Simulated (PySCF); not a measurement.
**C₆H₇N: a tour of settings**

Which settings matter for C₆H₇N (`C#C[C@@H]1CC=NC1`)?

The runs use PySCF 2.14.0, with density-fitted response routines of our own; the level of theory stands in each step. All values are computed, except where a source is named. Atoms count from 0, in the outputs and in this text.

## 1. The molecule as given

14 atoms, charge 0, multiplicity 1; geometry from: GFN2-xTB.

Bonds of the start (Å): C0–C1 1.20, C1–C2 1.45, C2–C3 1.54, C3–C4 1.50, C4–N5 1.26, N5–C6 1.44, C6–C2 1.56, C0–H7 1.05, C2–H8 1.09, C3–H9 1.09, C3–H10 1.09, C4–H11 1.08, C6–H12 1.09, C6–H13 1.09.

## 2. J couplings: PBE0/aug-cc-pVDZ

Job settings and geometry (Å):

```
{"job": {"kind": "j", "xc": "PBE0", "basis": "aug-cc-pVDZ"}, "charge": 0, "multiplicity": 1}
C      2.562099    -0.930870     0.425768
C      1.453450    -0.498629     0.554623
C      0.109928     0.024805     0.667330
C     -0.929294    -0.870303    -0.041443
C     -1.563934     0.091188    -1.005662
N     -1.105341     1.261000    -1.020124
C     -0.035901     1.395053    -0.068452
H      3.536368    -1.306997     0.327966
H     -0.134523     0.140348     1.727035
H     -0.461108    -1.697370    -0.579783
H     -1.666767    -1.287864     0.645202
H     -2.368713    -0.198653    -1.662846
H      0.876488     1.665203    -0.607253
H     -0.273427     2.212617     0.615473
```

Level: PBE0/aug-cc-pVDZ indirect spin-spin coupling, non-relativistic, gas phase.

Started as:

```console
$ OMP_NUM_THREADS=1 python probes_run.py task.json out
```

This one command runs all jobs of the session in turn.

The log of the run:

```text
coarse grid: 11920 points
cycle   1  E = -287.1408078168  dE =  1.113e+00  |g| = 3.923e-01  |ddm| = 2.343e+01
cycle   2  E = -287.1241383730  dE =  1.667e-02  |g| = 4.945e-01  |ddm| = 3.252e+00
cycle   3  E = -287.1805242881  dE = -5.639e-02  |g| = 1.342e-01  |ddm| = 1.340e+00
cycle   4  E = -287.1844307425  dE = -3.906e-03  |g| = 3.187e-02  |ddm| = 3.542e-01
cycle   5  E = -287.1846698567  dE = -2.391e-04  |g| = 8.206e-03  |ddm| = 1.231e-01
cycle   6  E = -287.1846783618  dE = -8.505e-06  |g| = 5.537e-03  |ddm| = 4.022e-02
cycle   7  E = -287.1846860477  dE = -7.686e-06  |g| = 9.100e-04  |ddm| = 1.671e-02
final grid: 115848 points
cycle   8  E = -287.1982475471  dE = -3.867e-05  |g| = 6.862e-03  |ddm| = 4.220e-01
cycle   9  E = -287.1982458704  dE =  1.677e-06  |g| = 7.504e-03  |ddm| = 7.091e-02
cycle  10  E = -287.1982605303  dE = -1.466e-05  |g| = 6.927e-04  |ddm| = 2.767e-02
cycle  11  E = -287.1982606306  dE = -1.004e-07  |g| = 3.301e-04  |ddm| = 3.814e-03
cycle  12  E = -287.1982606535  dE = -2.285e-08  |g| = 1.374e-04  |ddm| = 1.289e-03
cycle  13  E = -287.1982606581  dE = -4.562e-09  |g| = 3.261e-05  |ddm| = 4.206e-04
cycle  14  E = -287.1982606583  dE = -2.242e-10  |g| = 1.452e-05  |ddm| = 1.327e-04
converged SCF energy = -287.1982606583

Indirect spin-spin couplings (Hz)
  i      j    bonds     total        FC       PSO       DSO        SD
  0 C    1 C    1    135.896   130.610     5.173     0.113         -
  0 C    2 C    2     -0.786    -0.392    -0.273    -0.121         -
  0 C    3 C    3      3.961     3.960     0.053    -0.051         -
  0 C    6 C    3      3.781     3.747     0.080    -0.046         -
  0 C    7 H    1    285.805   286.703    -1.424     0.526         -
  0 C    8 H    3      5.292     5.183     0.532    -0.423         -
  0 C    9 H    4     -0.209    -0.084    -0.109    -0.016         -
  0 C   11 H    5      0.333     0.400     0.201    -0.268         -
  0 C   12 H    4     -0.263    -0.141    -0.117    -0.005         -
  1 C    2 C    1    144.912   146.206    -1.569     0.275         -
  1 C    3 C    2     -5.463    -5.366    -0.143     0.046         -
  1 C    4 C    3      3.100     3.111     0.018    -0.030         -
  1 C    5 N    3     -0.069    -0.092    -0.010     0.017     0.017
  1 C    6 C    2     -4.686    -4.592    -0.149     0.055         -
  1 C    7 H    2     33.169    29.676     4.680    -1.187         -
  1 C    8 H    2    -10.739   -10.564    -0.162    -0.013         -
  1 C    9 H    3      6.393     6.204    -0.123     0.312         -
  1 C   10 H    3      2.712     2.779     0.152    -0.219         -
  1 C   11 H    4     -0.349    -0.274     0.223    -0.298         -
  1 C   12 H    3      5.179     4.979    -0.126     0.326         -
  1 C   13 H    3      2.772     2.825     0.153    -0.206         -
  2 C    3 C    1     90.268    90.218    -0.213     0.263         -
  2 C    4 C    2      3.693     3.821    -0.176     0.049         -
  2 C    5 N    2      0.073    -0.127     0.190    -0.005     0.015
  2 C    6 C    1     80.409    80.185    -0.047     0.271         -
  2 C    7 H    3      4.662     4.770     0.338    -0.446         -
  2 C    8 H    1    143.300   141.639     0.535     1.126         -
  2 C    9 H    2     -5.414    -5.410     0.037    -0.041         -
  2 C   10 H    2     -4.621    -4.599     0.033    -0.054         -
  2 C   11 H    3      3.439     3.578     0.323    -0.462         -
  2 C   12 H    2     -4.489    -4.474     0.010    -0.025         -
  2 C   13 H    2     -3.258    -3.228     0.007    -0.037         -
  3 C    4 C    1     82.775    83.921    -1.399     0.253         -
  3 C    5 N    2      2.400     1.719     0.654     0.015     0.012
  3 C    6 C    2      5.827     5.995    -0.196     0.028         -
  3 C    7 H    4     -2.050    -1.964     0.160    -0.246         -
  3 C    8 H    2     -6.006    -5.958     0.009    -0.057         -
  3 C    9 H    1    135.753   134.214     0.584     0.955         -
  3 C   10 H    1    134.359   132.759     0.676     0.924         -
  3 C   11 H    2     15.037    15.332    -0.003    -0.293         -
  3 C   12 H    3     -0.999    -0.861     0.166    -0.305         -
  3 C   13 H    3     -0.049     0.094     0.203    -0.346         -
  4 C    5 N    1    -16.840   -21.878     7.019    -0.078    -1.904
  4 C    6 C    2     -7.245    -6.963    -0.260    -0.023         -
  4 C    8 H    3      0.974     1.175     0.078    -0.280         -
  4 C    9 H    2     -7.578    -7.520    -0.036    -0.022         -
  4 C   10 H    2     -6.517    -6.403    -0.060    -0.054         -
  4 C   11 H    1    190.189   189.744    -0.544     0.989         -
  4 C   12 H    3      8.724     9.102     0.065    -0.443         -
  4 C   13 H    3      8.450     8.829     0.108    -0.487         -
  5 N    6 C    1     -7.240    -7.778     1.026    -0.098    -0.390
  5 N    8 H    3      0.065    -0.106     0.014     0.135     0.023
  5 N    9 H    3     -2.984    -3.209     0.043     0.170     0.012
  5 N   10 H    3     -2.730    -2.976     0.040     0.184     0.023
  5 N   11 H    2     -8.457    -9.789     1.207     0.209    -0.084
  5 N   12 H    2      2.452     2.343     0.112     0.026    -0.028
  5 N   13 H    2      2.038     1.877     0.160     0.035    -0.034
  6 C    7 H    4     -1.933    -1.859     0.159    -0.233         -
  6 C    8 H    2     -5.673    -5.616    -0.045    -0.011         -
  6 C    9 H    3     -0.890    -0.739     0.140    -0.292         -
  6 C   10 H    3      0.362     0.512     0.184    -0.334         -
  6 C   11 H    3     12.398    12.667     0.352    -0.621         -
  6 C   12 H    1    140.734   139.579     0.145     1.010         -
  6 C   13 H    1    138.014   136.807     0.228     0.979         -
  7 H    8 H    4     -3.469    -3.041     1.108    -1.536         -
  7 H   10 H    5     -0.226     0.109     0.779    -1.114         -
  7 H   11 H    6     -0.476    -0.206     0.648    -0.918         -
  7 H   13 H    5     -0.296     0.033     0.768    -1.097         -
  8 H    9 H    3      3.670     4.302     1.449    -2.082         -
  8 H   10 H    3      8.074     7.824    -0.326     0.576         -
  8 H   11 H    4     -0.734    -0.192     1.264    -1.806         -
  8 H   12 H    3      3.406     4.015     1.401    -2.010         -
  8 H   13 H    3      6.979     6.701    -0.371     0.649         -
  9 H   10 H    2    -16.267   -15.925     1.761    -2.103         -
  9 H   11 H    3      1.502     1.671     0.640    -0.809         -
  9 H   12 H    4      2.058     2.318     0.672    -0.933         -
  9 H   13 H    4      3.235     3.830     1.492    -2.086         -
 10 H   11 H    3      1.463     1.629     0.636    -0.802         -
 10 H   12 H    4      3.283     3.877     1.491    -2.084         -
 10 H   13 H    4      1.337     1.655     0.836    -1.154         -
 11 H   12 H    4     -3.806    -3.165     1.379    -2.021         -
 11 H   13 H    4     -3.560    -2.901     1.424    -2.082         -
 12 H   13 H    2    -16.055   -15.659     1.595    -1.990         -
```

Wall time 38 s (1 thread of Intel Xeon Platinum 8488C, shared host); peak memory 0.87 GiB.

The basis is not made for couplings: without tight functions at the nuclei these values are rough.

A choice of the couplings up to four bonds, sorted by the number of bonds; isotopes 13C, 1H, 15N:

| pair | bonds | J (Hz) | Fermi contact (Hz) | dihedral (°) |
| --- | --- | --- | --- | --- |
| C0–H7 | 1 | 285.8 | 286.7 | – |
| C4–H11 | 1 | 190.2 | 189.7 | – |
| C1–C2 | 1 | 144.9 | 146.2 | – |
| C2–H8 | 1 | 143.3 | 141.6 | – |
| C6–H12 | 1 | 140.7 | 139.6 | – |
| C6–H13 | 1 | 138.0 | 136.8 | – |
| C0–C1 | 1 | 135.9 | 130.6 | – |
| C3–H9 | 1 | 135.8 | 134.2 | – |
| C3–H10 | 1 | 134.4 | 132.8 | – |
| C1–H7 | 2 | 33.2 | 29.7 | – |
| H9–H10 | 2 | -16.3 | -15.9 | – |
| H12–H13 | 2 | -16.1 | -15.7 | – |
| C3–H11 | 2 | 15.0 | 15.3 | – |
| C1–H8 | 2 | -10.7 | -10.6 | – |
| N5–H11 | 2 | -8.5 | -9.8 | – |
| C4–H9 | 2 | -7.6 | -7.5 | – |
| C4–C6 | 2 | -7.2 | -7.0 | – |
| C4–H10 | 2 | -6.5 | -6.4 | – |
| C6–H11 | 3 | 12.4 | 12.7 | -179 |
| C4–H12 | 3 | 8.7 | 9.1 | 119 |
| C4–H13 | 3 | 8.4 | 8.8 | -124 |
| H8–H10 | 3 | 8.1 | 7.8 | -5 |
| H8–H13 | 3 | 7.0 | 6.7 | 4 |
| C1–H9 | 3 | 6.4 | 6.2 | -5 |
| C0–H8 | 3 | 5.3 | 5.2 | – |
| C1–H12 | 3 | 5.2 | 5.0 | 5 |
| C2–H7 | 3 | 4.7 | 4.8 | – |
| H11–H12 | 4 | -3.8 | -3.2 | – |
| H11–H13 | 4 | -3.6 | -2.9 | – |
| H7–H8 | 4 | -3.5 | -3.0 | – |
| H10–H12 | 4 | 3.3 | 3.9 | – |
| H9–H13 | 4 | 3.2 | 3.8 | – |
| H9–H12 | 4 | 2.1 | 2.3 | – |
| C3–H7 | 4 | -2.0 | -2.0 | – |
| C6–H7 | 4 | -1.9 | -1.9 | – |
| H10–H13 | 4 | 1.3 | 1.7 | – |

The spin-dipole term was solved for some atoms only; pairs without it lack that part.

Quadrupole couplings from the field gradients of the same density:

| atom | isotope | eQq/h (MHz) | η |
| --- | --- | --- | --- |
| N5 | 14N | -4.564 | 0.36 |

## 3. Shielding tensors: LDA/STO-3G

Same as in step 2 but for these lines:

```diff
@@ -1,2 +1,2 @@
-{"job": {"kind": "j", "xc": "PBE0", "basis": "aug-cc-pVDZ"}, "charge": 0, "multiplicity": 1}
+{"job": {"kind": "nmr", "xc": "LDA", "basis": "STO-3G", "pop": true, "scf": {"conv": 1e-11}}, "charge": 0, "multiplicity": 1}
 C      2.562099    -0.930870     0.425768
```

With the program's defaults for keys left out, this is: GIAO LDA/STO-3G NMR shielding, non-relativistic, gas phase.

The log of the run:

```text
final grid: 115848 points
cycle   1  E = -281.2987328520  dE =  1.011e+00  |g| = 3.506e-01  |ddm| = 5.315e+00
cycle   2  E = -281.1575353663  dE =  1.412e-01  |g| = 7.705e-01  |ddm| = 1.377e+00
cycle   3  E = -281.3369403567  dE = -1.794e-01  |g| = 1.093e-01  |ddm| = 9.904e-01
cycle   4  E = -281.3402894499  dE = -3.349e-03  |g| = 3.927e-02  |ddm| = 1.628e-01
cycle   5  E = -281.3405292268  dE = -2.398e-04  |g| = 2.649e-02  |ddm| = 6.229e-02
cycle   6  E = -281.3407153139  dE = -1.861e-04  |g| = 4.707e-03  |ddm| = 2.930e-02
cycle   7  E = -281.3407220136  dE = -6.700e-06  |g| = 5.054e-04  |ddm| = 6.392e-03
cycle   8  E = -281.3407220983  dE = -8.469e-08  |g| = 1.263e-04  |ddm| = 9.242e-04
cycle   9  E = -281.3407221039  dE = -5.658e-09  |g| = 1.961e-05  |ddm| = 2.129e-04
cycle  10  E = -281.3407221041  dE = -1.179e-10  |g| = 5.798e-06  |ddm| = 3.478e-05
cycle  11  E = -281.3407221041  dE = -9.663e-12  |g| = 2.123e-06  |ddm| = 1.102e-05
converged SCF energy = -281.3407221041

GIAO shielding tensors (ppm)
atom      isotropic    diamagn.    paramagn.     s11        s22        s33       span
  0 C      166.599     265.816     -99.218    123.084    124.519    252.194    129.110
  1 C      166.416     265.644     -99.228    101.265    104.972    293.013    191.748
  2 C      198.372     244.256     -45.883    172.987    209.335    212.795     39.809
  3 C      186.422     246.270     -59.848    153.378    191.191    214.698     61.320
  4 C      109.048     254.718    -145.670     32.893    130.964    163.287    130.394
  5 N        7.943     312.648    -304.704   -326.039     74.570    275.297    601.336
  6 C      168.499     246.281     -77.782    123.689    176.222    205.586     81.897
  7 H       30.520      31.375      -0.855     25.497     25.623     40.442     14.945
  8 H       30.084      29.989       0.095     25.586     26.622     38.044     12.458
  9 H       29.873      30.925      -1.052     24.747     28.384     36.488     11.741
 10 H       29.881      29.924      -0.044     24.948     27.073     37.621     12.672
 11 H       25.393      29.213      -3.820     24.366     24.384     27.430      3.065
 12 H       28.512      30.396      -1.884     23.541     28.271     33.724     10.183
 13 H       28.472      29.410      -0.938     23.780     26.858     34.778     10.998
```

Run time: 8.2 s. Hardware: 1 thread of Intel Xeon Platinum 8488C, shared host; peak memory 0.5 GiB.

The references, computed at this level on geometries of the same kind, shield at (ppm): 1H TMS 32.68, 13C TMS 234.6, 15N NH3 296.2. Their shielding less the atom's gives the shift. The references are single molecules in the gas phase, so shifts against H2O, NH3, PH3, H3PO4 or CFCl3 are not on the usual liquid scales and can be off by tens of ppm.

| atoms | environment | σ (ppm) | δ (ppm) |
| --- | --- | --- | --- |
| C4 | C=N carbon | 109.0 | 125.5 |
| C1 | alkyne carbon | 166.4 | 68.1 |
| C0 | terminal alkyne carbon | 166.6 | 68.0 |
| C6 | sp3 CH2 bonded to N | 168.5 | 66.1 |
| C3 | sp3 CH2 in a ring | 186.4 | 48.1 |
| C2 | propargylic sp3 CH | 198.4 | 36.2 |
| H11 | hydrogen on a C=N carbon | 25.39 | 7.29 |
| H13 | hydrogen on an sp3 CH2 bonded to N | 28.47 | 4.21 |
| H12 | hydrogen on an sp3 CH2 bonded to N | 28.51 | 4.17 |
| H9 | hydrogen on an sp3 CH2 in a ring | 29.87 | 2.81 |
| H10 | hydrogen on an sp3 CH2 in a ring | 29.88 | 2.80 |
| H8 | hydrogen on a propargylic sp3 CH | 30.08 | 2.60 |
| H7 | hydrogen on a terminal alkyne carbon | 30.52 | 2.16 |
| N5 | imine nitrogen | 7.9 | 288.2 |

The run also stored atomic charges by several schemes (e):

| atoms | Mulliken | IAO | Hirshfeld | ESP fit |
| --- | --- | --- | --- | --- |
| C0 | -0.16 | -0.19 | -0.12 | -0.14 |
| C1 | -0.04 | -0.04 | -0.07 | -0.36 |
| C2 | -0.10 | -0.17 | 0.02 | 0.49 |
| C3 | -0.19 | -0.31 | -0.03 | -0.19 |
| C4 | 0.00 | -0.06 | 0.03 | 0.26 |
| N5 | -0.22 | -0.16 | -0.17 | -0.43 |
| C6 | -0.11 | -0.22 | 0.03 | -0.10 |

Mayer bond orders: C0–C1 2.89, C1–C2 1.07, C2–C3 0.96, C3–C4 0.99, C4–N5 1.93, N5–C6 1.01, C6–C2 0.93.

Ring of atoms C2, C3, C4, N5, C6: NICS(0) -3.1, NICS(1) -3.7, NICS(1)zz -5.7 ppm (means of both faces).

The fields below are evaluated on a grid from the run's orbitals.

Frontier orbitals at LDA/STO-3G, with the share of their density that lies nearest to each atom:

| orbital | energy (eV) | lies on |
| --- | --- | --- |
| HOMO | -3.11 | N5 71 % |
| LUMO | 1.67 | N5 43 %; C4 43 % |

ELF in a plane through or near 6 of the atoms.

Ten even steps from ' ' (0.00) to '@' (1.00):
```
                                                        
                                                        
                                                        
                                                        
                      --**++--..                        
                      ##@@@@##--....::..                
                      ::@@@@%%++**%%%%##::              
              ..--::    **%%******--@@%%::              
        ..----++####++....==++**++::##**..              
      ==@@@@%%****@@##**::::..  ####**==::              
      %%@@@@@@..::%%##**::....::====::####++            
      ##@@@@@@****%%%%++  ..++**%%==##@@@@@@::          
      ::@@@@%%****##**..  ##%%##++==**@@@@@@..          
        ::++==------..  ==@@@@@@--....**%%==            
                        @@@@@@@@::                      
                        **@@@@%%                        
                            ..                          
                                                        
                                                        
                                                        
```
The map spans 12.6 Å across and 9.4 Å up, centred on the molecule. Atoms in the plane (x, y in Å): C0 (-2.7, -0.3), C4 (1.8, -0.3), N5 (1.6, 0.9), H7 (-3.7, -0.5), H9 (0.2, -1.8), H12 (-0.3, 1.8).

log10 of the density (e/Å³) in the same plane.

Ten even steps from ' ' (-4.0) to '@' (1.7):
```
                                                        
                                                        
                        ........                        
                      ..::----::::..                    
                    ::--==++++==----::..                
                  ..::==++****++++====--::              
            ..::::::--==**####****##**++--..            
        ..::----========**########%%##**==..            
      ..----==++++++++++++******##@@##**==::            
    ..--==++**######****++++++++######**++--::          
    ..--++**####%%####**++++++**##@@##**++==::..        
    ..--++****####******++++****########**==::..        
    ..::==++++****++++==++**************++==::..        
      ..::--==========--++**##**++++++====--..          
        ....::::::::::::==++**++==----::::..            
                      ..--======--::......              
                        ..::::::..                      
                            ..                          
                                                        
                                                        
```
The map spans 12.6 Å across and 9.4 Å up, centred on the molecule. Atoms in the plane (x, y in Å): C0 (-2.7, -0.3), C4 (1.8, -0.3), N5 (1.6, 0.9), H7 (-3.7, -0.5), H9 (0.2, -1.8), H12 (-0.3, 1.8).

On the surface of density 0.002 e/bohr³ the electrostatic potential runs from -1.89 V near N5 to 0.98 V near H7.

## 4. Shielding tensors: PBE0/pcSseg-1 in chloroform

Same as in step 3 but for these lines:

```diff
@@ -1,2 +1,2 @@
-{"job": {"kind": "nmr", "xc": "LDA", "basis": "STO-3G", "pop": true, "scf": {"conv": 1e-11}}, "charge": 0, "multiplicity": 1}
+{"job": {"kind": "nmr", "xc": "PBE0", "basis": "pcSseg-1", "solvent": "chloroform", "pop": false, "scf": {"damp": 0.3}}, "charge": 0, "multiplicity": 1}
 C      2.562099    -0.930870     0.425768
```

Level: GIAO PBE0/pcSseg-1 NMR shielding, non-relativistic, IEF-PCM chloroform.

The log of the run:

```text
damping 0.30 in the first 6 cycles
final grid: 115848 points
cycle   1  E = -287.0961027777  dE =  1.079e+00  |g| = 3.918e-01  |ddm| = 3.559e+00
cycle   2  E = -287.1247826296  dE = -2.868e-02  |g| = 2.271e-01  |ddm| = 5.764e-01
cycle   3  E = -287.1272944584  dE = -2.512e-03  |g| = 2.014e-01  |ddm| = 2.900e-01
cycle   4  E = -287.1272679248  dE =  2.653e-05  |g| = 2.018e-01  |ddm| = 2.727e-01
cycle   5  E = -287.1269577761  dE =  3.101e-04  |g| = 2.053e-01  |ddm| = 2.745e-01
cycle   6  E = -287.1029303685  dE =  2.403e-02  |g| = 3.866e-01  |ddm| = 4.055e-01
cycle   7  E = -287.0207357298  dE =  8.219e-02  |g| = 7.282e-01  |ddm| = 7.444e-01
cycle   8  E = -287.1359249689  dE = -1.152e-01  |g| = 2.787e-02  |ddm| = 4.766e-01
cycle   9  E = -287.1360049552  dE = -7.999e-05  |g| = 2.094e-02  |ddm| = 3.154e-02
cycle  10  E = -287.1361108576  dE = -1.059e-04  |g| = 1.720e-03  |ddm| = 1.421e-02
cycle  11  E = -287.1361115080  dE = -6.504e-07  |g| = 5.330e-04  |ddm| = 1.795e-03
cycle  12  E = -287.1361115725  dE = -6.447e-08  |g| = 5.682e-05  |ddm| = 5.260e-04
cycle  13  E = -287.1361115731  dE = -6.137e-10  |g| = 3.089e-05  |ddm| = 8.980e-05
converged SCF energy = -287.1361115731

GIAO shielding tensors (ppm)
atom      isotropic    diamagn.    paramagn.     s11        s22        s33       span
  0 C      112.367     256.673    -144.307     42.917     46.923    247.260    204.343
  1 C       91.107     262.485    -171.378    -17.146     -7.262    297.729    314.874
  2 C      161.429     245.694     -84.265    139.537    170.431    174.319     34.781
  3 C      135.792     249.324    -113.531    102.829    135.236    169.312     66.483
  4 C       15.303     253.868    -238.565    -81.722     26.545    101.084    182.806
  5 N     -102.904     330.063    -432.967   -425.254    -94.078    210.620    635.875
  6 C      111.225     246.895    -135.670     66.744    113.311    153.621     86.877
  7 H       29.865      33.992      -4.128     24.660     24.784     40.151     15.490
  8 H       28.617      28.745      -0.128     24.921     25.910     35.022     10.101
  9 H       28.783      29.711      -0.928     24.573     28.699     33.076      8.503
 10 H       28.444      29.534      -1.090     24.393     26.918     34.022      9.629
 11 H       24.238      28.785      -4.547     22.594     24.272     25.847      3.253
 12 H       27.327      29.420      -2.092     23.318     28.172     30.492      7.174
 13 H       26.941      29.248      -2.308     23.117     26.367     31.340      8.223
```

Run time: 18 s. Hardware: 1 thread of Intel Xeon Platinum 8488C, shared host; peak memory 0.91 GiB.

In short: δ C4 172.3, C1 96.5, C6 76.4, C0 75.2, H11 7.46, H13 4.76 ppm.

[end of part 1 of 2]
